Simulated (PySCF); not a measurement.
# C2H7BN2: the cost of one run

Computed with PySCF 2.14.0, with density-fitted response routines of our own, on a single molecule in the gas phase. Atoms are numbered from 0 throughout.

### Step 1. The molecule as given

12 atoms, charge 0, multiplicity 1; geometry from: GFN2-xTB. The atoms were then displaced at random by about 0.01 Å, so the start is not that level's minimum.

Bonds of the start (Å): C0–B1 1.65, B1–N2 1.67, B1–C3 1.55, C3–N4 1.15, C0–H5 1.06, C0–H6 1.09, C0–H7 1.10, B1–H8 1.17, N2–H9 0.99, N2–H10 1.03, N2–H11 1.01.

### Step 2. Optimising the geometry at PBE0-D3(BJ)/def2-SVP

What the job is given:

```
{"job": {"xc": "PBE0", "basis": "def2-SVP", "d3": "d3bj", "grid": 1, "shake": 0.01, "kind": "geom"}, "charge": 0, "multiplicity": 1}
C      1.400470    -0.255100     0.248710
B      0.023970     0.223710    -0.531300
N     -1.210640    -0.720160     0.069140
C     -0.364570     1.675670    -0.161320
N     -0.745190     2.724450     0.121160
H      1.630060    -1.266020     0.042750
H      1.314180    -0.113140     1.326100
H      2.246560     0.371930    -0.080020
H      0.042200     0.054990    -1.687420
H     -2.078820    -0.456880    -0.333960
H     -1.243400    -0.577700     1.091850
H     -0.975150    -1.690020    -0.114720
```

Command:

```
> OMP_NUM_THREADS=1 python probes_run.py task.json out
```

One launch serves the whole session: the jobs run in the order shown.

**Question.** How long does this first job take on 1 thread of Arm Neoverse V1, shared host, and how much memory does it need?

About 37 s, with a peak of 0.43 GiB.
